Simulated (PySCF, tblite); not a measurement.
**C4H14AsB: geometry, infrared bands and NMR shifts**

Wanted: the infrared bands and NMR shifts of C4H14AsB (`C[BH2-][AsH2+]CCC`), by calculation.

Computed with tblite 0.8.0 and PySCF 2.14.0, with density-fitted response routines of our own, on a single molecule in the gas phase. Atoms are numbered from 0 throughout.

### Step 1. The molecule as given

20 atoms, charge 0, multiplicity 1; geometry from: force field or distance geometry start.

Bonds of the start (Å): C0–B1 1.61, B1–As2 2.03, As2–C3 1.97, C3–C4 1.52, C4–C5 1.52, C0–H6 1.11, C0–H7 1.12, C0–H8 1.11, B1–H9 1.20, B1–H10 1.19, As2–H11 1.56, As2–H12 1.56, C3–H13 1.12, C3–H14 1.11, C4–H15 1.11, C4–H16 1.11, C5–H17 1.11, C5–H18 1.11, C5–H19 1.11.

### Step 2. Optimising the geometry with GFN2-xTB

The job: settings as JSON, then the geometry in Å.

```
{"job": {"kind": "relax", "xc": "GFN2-xTB", "basis": "xTB"}, "charge": 0, "multiplicity": 1}
C      3.002300     0.100500     0.493200
B      2.246700    -0.663700    -0.703100
As     0.582700     0.365200    -1.260400
C     -0.661900    -0.371200     0.073600
C     -2.051400     0.229600    -0.082100
C     -3.034000    -0.327900     0.936100
H      3.279400     1.125700     0.156100
H      2.327000     0.183900     1.377400
H      3.913500    -0.457200     0.784600
H      1.939000    -1.761800    -0.326000
H      2.983200    -0.764700    -1.628300
H      0.687900     1.858300    -0.811500
H      0.007300    -0.225800    -2.585700
H     -0.263800    -0.151100     1.093000
H     -0.713500    -1.472100    -0.047900
H     -1.990600     1.335700     0.043000
H     -2.428400     0.011500    -1.107000
H     -2.682400    -0.101300     1.968100
H     -4.028600     0.136900     0.795400
H     -3.119400    -1.426300     0.828400
```

On the command line:

```
OMP_NUM_THREADS=1 python probes_run.py task.json out
```

This one command runs all jobs of the session in turn.

Standard output:

```text
step      E/eV     max force
  0    -523.58620    1.919
  1    -523.77207    1.489
  2    -524.10071    1.126
  3    -524.20932    0.996
  4    -524.38734    0.917
  5    -524.44937    0.646
  6    -524.49719    0.494
  7    -524.52197    0.508
  8    -524.55390    0.387
  9    -524.57169    0.408
 10    -524.58471    0.344
 11    -524.59128    0.241
 12    -524.59596    0.157
 13    -524.59974    0.133
 14    -524.60249    0.130
 15    -524.60448    0.125
 16    -524.60619    0.097
 17    -524.60783    0.094
 18    -524.60942    0.114
 19    -524.61083    0.114
 20    -524.61184    0.072
 21    -524.61248    0.058
 22    -524.61291    0.045
 23    -524.61331    0.067
 24    -524.61373    0.065
 25    -524.61416    0.047
 26    -524.61466    0.054
 27    -524.61527    0.058
 28    -524.61607    0.083
 29    -524.61701    0.077
 30    -524.61790    0.067
 31    -524.61865    0.063
 32    -524.61943    0.086
 33    -524.62033    0.116
 34    -524.62123    0.105
 35    -524.62193    0.063
 36    -524.62245    0.045
 37    -524.62294    0.061
 38    -524.62352    0.079
 39    -524.62415    0.073
 40    -524.62476    0.061
 41    -524.62532    0.065
 42    -524.62590    0.064
 43    -524.62652    0.075
 44    -524.62705    0.064
 45    -524.62743    0.041
 46    -524.62769    0.031
 47    -524.62789    0.038
 48    -524.62807    0.042
 49    -524.62824    0.035
 50    -524.62838    0.025
 51    -524.62854    0.030
 52    -524.62871    0.037
 53    -524.62889    0.042
 54    -524.62906    0.039
 55    -524.62926    0.037
 56    -524.62950    0.035
 57    -524.62978    0.044
 58    -524.63007    0.041
 59    -524.63035    0.044
 60    -524.63066    0.052
 61    -524.63101    0.047
 62    -524.63136    0.044
 63    -524.63166    0.042
 64    -524.63192    0.036
 65    -524.63219    0.035
 66    -524.63243    0.033
 67    -524.63259    0.020
 68    -524.63269    0.022
 69    -524.63277    0.023
 70    -524.63290    0.026
 71    -524.63307    0.029
 72    -524.63328    0.026
 73    -524.63351    0.037
 74    -524.63376    0.049
 75    -524.63405    0.047
 76    -524.63433    0.042
 77    -524.63469    0.041
 78    -524.63492    0.055
 79    -524.63521    0.061
 80    -524.63553    0.042
 81    -524.63573    0.031
 82    -524.63591    0.031
 83    -524.63605    0.034
 84    -524.63615    0.030
 85    -524.63624    0.016
 86    -524.63630    0.019
 87    -524.63637    0.015
 88    -524.63642    0.014
 89    -524.63646    0.011
 90    -524.63649    0.012
 91    -524.63653    0.015
 92    -524.63657    0.021
 93    -524.63662    0.018
 94    -524.63666    0.013
 95    -524.63669    0.015
 96    -524.63672    0.015
 97    -524.63676    0.018
 98    -524.63678    0.010
 99    -524.63681    0.011
100    -524.63684    0.017
101    -524.63688    0.030
102    -524.63695    0.037
103    -524.63703    0.029
104    -524.63710    0.015
105    -524.63716    0.021
106    -524.63722    0.027
107    -524.63727    0.055
108    -524.63740    0.043
109    -524.63754    0.013
110    -524.63769    0.022
111    -524.63780    0.029
112    -524.63791    0.030
113    -524.63806    0.039
114    -524.63828    0.033
115    -524.63847    0.041
116    -524.63860    0.035
117    -524.63870    0.025
118    -524.63877    0.020
119    -524.63884    0.017
120    -524.63889    0.016
121    -524.63892    0.011
122    -524.63894    0.011
123    -524.63895    0.010
```

Step by step: (not every step is listed)

| step | energy from step 0 (eV) | largest force (eV/Å) |
| --- | --- | --- |
| 0 | 0.0000 | 1.9193 |
| 1 | -0.1859 | 1.4890 |
| 2 | -0.5145 | 1.1255 |
| 3 | -0.6231 | 0.9955 |
| 4 | -0.8011 | 0.9173 |
| 5 | -0.8632 | 0.6464 |
| 6 | -0.9110 | 0.4943 |
| 7 | -0.9358 | 0.5079 |
| 8 | -0.9677 | 0.3870 |
| 19 | -1.0246 | 0.1144 |
| 30 | -1.0317 | 0.0667 |
| 41 | -1.0391 | 0.0647 |
| 52 | -1.0425 | 0.0372 |
| 63 | -1.0455 | 0.0421 |
| 74 | -1.0476 | 0.0489 |
| 85 | -1.0500 | 0.0155 |
| 96 | -1.0505 | 0.0154 |
| 107 | -1.0511 | 0.0554 |
| 118 | -1.0526 | 0.0201 |
| 119 | -1.0526 | 0.0170 |
| 120 | -1.0527 | 0.0157 |
| 121 | -1.0527 | 0.0107 |
| 122 | -1.0527 | 0.0112 |
| 123 | -1.0528 | 0.0095 |

Close pairs (by a distance rule), those that changed most:

| bond | before (Å) | after (Å) | change (Å) |
| --- | --- | --- | --- |
| B1–As2 | 2.034 | 2.146 | +0.112 |
| As2–H11 | 1.563 | 1.495 | -0.068 |
| As2–H12 | 1.561 | 1.496 | -0.065 |
| C5–H17 | 1.114 | 1.088 | -0.026 |
| C0–H7 | 1.116 | 1.093 | -0.023 |
| C3–H13 | 1.116 | 1.096 | -0.021 |
| C0–H6 | 1.114 | 1.094 | -0.020 |
| C4–H15 | 1.115 | 1.095 | -0.020 |

The end geometry stands in the next job.

### Step 3. Vibrational analysis with GFN2-xTB

The job: settings as JSON, then the geometry in Å.

```
{"job": {"kind": "ir", "xc": "GFN2-xTB", "basis": "xTB"}, "charge": 0, "multiplicity": 1}
C      3.044088     0.044949     0.559216
B      2.632908    -0.688971    -0.827057
As     0.636990     0.024741    -1.161481
C     -0.738626    -0.427724     0.168390
C     -2.076066     0.265762    -0.065999
C     -3.128410    -0.181175     0.942594
H      2.979696     1.134054     0.480690
H      2.413825    -0.258325     1.398821
H      4.068732    -0.189065     0.838137
H      2.462868    -1.867412    -0.760042
H      3.235786    -0.343957    -1.791464
H      0.400293     1.499476    -1.215853
H     -0.181163    -0.212204    -2.391742
H     -0.346294    -0.173276     1.159086
H     -0.862313    -1.517151     0.148355
H     -1.940214     1.349466     0.007237
H     -2.430544     0.045266    -1.077824
H     -2.803301     0.037703     1.957589
H     -4.069628     0.334100     0.765137
H     -3.303775    -1.252237     0.863175
```

Standard output:

```text
mode    cm-1     km/mol
  1      23.9      0.29
  2      40.8      0.61
  3      59.5      4.79
  4      96.0      0.05
  5     150.0      2.55
  6     187.6      1.07
  7     201.4      1.03
  8     228.8      0.76
  9     241.9      4.79
 10     303.0      8.68
 11     331.1     13.39
 12     605.2     51.76
 13     612.7     13.59
 14     644.5      8.17
 15     724.6    135.84
 16     767.6     33.85
 17     811.9      1.79
 18     821.7     17.39
 19     862.4      6.14
 20     900.9     11.28
 21     940.2     13.75
 22     962.2    363.84
 23    1010.0     25.30
 24    1032.0     31.27
 25    1033.9     79.09
 26    1077.8      0.97
 27    1109.3     17.60
 28    1192.3     52.03
 29    1212.8      1.75
 30    1216.3      1.67
 31    1266.6      0.08
 32    1333.8      2.15
 33    1389.8      8.75
 34    1417.2      1.65
 35    1447.1      0.28
 36    1482.9      0.02
 37    1501.6      4.49
 38    1503.6      2.06
 39    1506.6      1.58
 40    1518.9      1.80
 41    1941.5    646.98
 42    1961.5    557.65
 43    2416.9    164.70
 44    2457.0    156.96
 45    2900.1     31.71
 46    2921.5     24.55
 47    2936.3     54.96
 48    2947.6     78.71
 49    2950.6     30.78
 50    2965.0     50.40
 51    3029.8     44.04
 52    3033.2     38.43
 53    3034.5     54.92
 54    3038.6     29.30
```

The strongest bands and the atoms that carry them (share of the mass-weighted mode):

| cm⁻¹ | km/mol | atoms |
| --- | --- | --- |
| 725 | 135.8 | H12 30 %, H11 26 %, C3 22 % |
| 962 | 363.8 | H11 35 %, H12 34 %, H10 12 % |
| 1034 | 79.1 | H9 26 %, H10 20 %, B1 14 %, H11 13 % |
| 1942 | 647.0 | H12 98 % |
| 1962 | 557.6 | H11 98 % |
| 2417 | 164.7 | H9 90 % |
| 2457 | 157.0 | H10 91 % |
| 2948 | 78.7 | H6 79 %, H7 12 % |

### Step 4. Shielding tensors: PBE0/pcSseg-1

Same as in step 3 but for these lines:

```diff
@@ -1,2 +1,2 @@
-{"job": {"kind": "ir", "xc": "GFN2-xTB", "basis": "xTB"}, "charge": 0, "multiplicity": 1}
+{"job": {"kind": "nmr", "xc": "PBE0", "basis": "pcSseg-1"}, "charge": 0, "multiplicity": 1}
 C      3.044088     0.044949     0.559216
```

Level: GIAO PBE0/pcSseg-1 NMR shielding, non-relativistic, gas phase.

Standard output:

```text
coarse grid: 67840 points
cycle   1  E = -2420.6856181021  dE = -5.969e-01  |g| = 8.799e-01  |ddm| = 3.769e+00
cycle   2  E = -2420.6480031434  dE =  3.761e-02  |g| = 8.664e-01  |ddm| = 1.272e+00
cycle   3  E = -2420.7826086685  dE = -1.346e-01  |g| = 1.083e-01  |ddm| = 8.054e-01
cycle   4  E = -2420.7853477224  dE = -2.739e-03  |g| = 2.658e-02  |ddm| = 1.240e-01
cycle   5  E = -2420.7855245702  dE = -1.768e-04  |g| = 6.984e-03  |ddm| = 2.952e-02
cycle   6  E = -2420.7855364597  dE = -1.189e-05  |g| = 1.899e-03  |ddm| = 7.349e-03
cycle   7  E = -2420.7855373488  dE = -8.891e-07  |g| = 5.767e-04  |ddm| = 2.178e-03
final grid: 144328 points
cycle   8  E = -2420.7855263965  dE = -5.489e-09  |g| = 7.203e-04  |ddm| = 1.980e-03
cycle   9  E = -2420.7855262921  dE =  1.044e-07  |g| = 9.688e-04  |ddm| = 1.454e-03
cycle  10  E = -2420.7855265298  dE = -2.377e-07  |g| = 5.100e-05  |ddm| = 8.374e-04
cycle  11  E = -2420.7855265305  dE = -6.921e-10  |g| = 7.857e-06  |ddm| = 5.208e-05
converged SCF energy = -2420.7855265305

GIAO shielding tensors (ppm)
atom      isotropic    diamagn.    paramagn.     s11        s22        s33       span
  0 C      187.698     250.452     -62.753    182.951    187.665    192.479      9.528
  1 B      123.547     185.434     -61.887    102.166    124.275    144.201     42.035
  2 As    1483.286    2879.808   -1396.523   1319.254   1390.027   1740.576    421.322
  3 C      163.406     253.300     -89.894    143.252    161.371    185.596     42.344
  4 C      156.797     248.345     -91.548    141.140    154.262    174.989     33.849
  5 C      168.054     244.669     -76.616    154.220    161.599    188.342     34.122
  6 H       31.738      31.518       0.221     27.135     30.745     37.335     10.200
  7 H       31.670      32.821      -1.151     26.500     31.750     36.759     10.259
  8 H       31.248      28.135       3.113     26.753     27.312     39.679     12.927
  9 H       29.286      29.220       0.067     25.208     28.660     33.992      8.784
 10 H       29.357      29.160       0.197     24.984     28.702     34.385      9.401
 11 H       27.996      32.431      -4.436     21.502     23.940     38.545     17.042
 12 H       27.586      31.638      -4.052     20.585     23.229     38.945     18.360
 13 H       29.903      34.576      -4.673     23.535     31.205     34.969     11.433
 14 H       30.317      33.786      -3.468     24.541     30.278     36.132     11.591
 15 H       30.160      32.387      -2.227     24.370     31.241     34.868     10.498
 16 H       30.147      31.917      -1.770     24.155     31.582     34.704     10.548
 17 H       30.631      28.923       1.708     26.289     29.062     36.544     10.255
 18 H       30.306      26.505       3.801     25.415     27.316     38.186     12.770
 19 H       30.655      28.441       2.214     26.377     28.911     36.677     10.301
```

It took 83 s on 1 thread, shared host.

Shifts follow as δ = σ(reference) − σ, with reference shieldings (ppm) from runs at the same level and on the same kind of geometry: ¹H TMS 31.72, ¹³C TMS 186.9, ¹¹B BF3·OEt2 100.1, ⁷⁵As AsH3 1989. The references are single molecules in the gas phase. Shifts against hydride references such as AlH4− lie on their own scale. Atoms listed in one row are averaged.

| atoms | environment | σ (ppm) | δ (ppm) |
| --- | --- | --- | --- |
| C4 | sp3 CH2 | 156.8 | 30.1 |
| C3 | sp3 CH2 bonded to As | 163.4 | 23.5 |
| C5 | methyl carbon | 168.1 | 18.9 |
| C0 | methyl carbon bonded to B | 187.7 | -0.8 |
| H11, H12 | hydrogen on an arsenic bonded to C, B | 27.79 | 3.93 |
| H9, H10 | hydrogen on a boron bonded to C, As | 29.32 | 2.40 |
| H13, H14 | hydrogen on an sp3 CH2 bonded to As | 30.11 | 1.61 |
| H15, H16 | hydrogen on an sp3 CH2 | 30.15 | 1.56 |
| H17, H18, H19 | hydrogen on a methyl carbon | 30.53 | 1.19 |
| H6, H7, H8 | hydrogen on a methyl carbon bonded to B | 31.55 | 0.17 |
| B1 | boron bonded to C, As, 2 H | 123.5 | -23.5 |
| As2 | arsenic bonded to C, B, 2 H | 1483 | 505 |

Charges from the same density, by scheme (e):

| atoms | Mulliken | IAO | Hirshfeld | ESP fit |
| --- | --- | --- | --- | --- |
| C0 | -0.49 | -0.54 | -0.21 | -0.40 |
| B1 | 0.01 | -0.37 | -0.06 | 0.23 |
| As2 | 0.07 | 0.67 | 0.38 | 0.22 |
| C3 | -0.40 | -0.43 | -0.10 | -0.10 |
| C4 | -0.27 | -0.24 | -0.07 | 0.18 |
| C5 | -0.26 | -0.42 | -0.11 | -0.33 |

Mayer bond orders: C0–B1 0.95, B1–As2 0.61, As2–C3 1.00, C3–C4 1.01, C4–C5 1.06.

### Step 5. Summary of results

```
                                                              quantity                                   value
                             strongest single infrared mode (GFN2-xTB)                   1942 cm⁻¹, 647 km/mol
                                          zero-point energy (GFN2-xTB)                          103.4 kcal/mol
                                ¹³C shifts against TMS (PBE0/pcSseg-1)              30.1, 23.5, 18.9, -0.8 ppm
¹H shifts against TMS (PBE0/pcSseg-1, means over atoms taken as alike)  3.93, 2.40, 1.61, 1.56, 1.19, 0.17 ppm
                           ¹¹B shifts against BF3·OEt2 (PBE0/pcSseg-1)                               -23.5 ppm
                              ⁷⁵As shifts against AsH3 (PBE0/pcSseg-1)                                 505 ppm
```

The optimisation took 123 steps and gained 1.053 eV; among the close pairs (by a distance rule), B1–As2 changed most, from 2.034 to 2.146 Å. No mode is imaginary among the 54: a minimum at this level. The strongest single mode, at 1942 cm⁻¹, moves mainly H12. GFN2-xTB is a fitted tight-binding method: band positions and strengths are rough. Its intensities can rank the bands wrongly. At PBE0/pcSseg-1: Shielding is most anisotropic at As2 (span 421 ppm, paramagnetic term -1397 ppm). Spin-orbit coupling is left out, which matters for shieldings and couplings at and beside the heavy atoms.
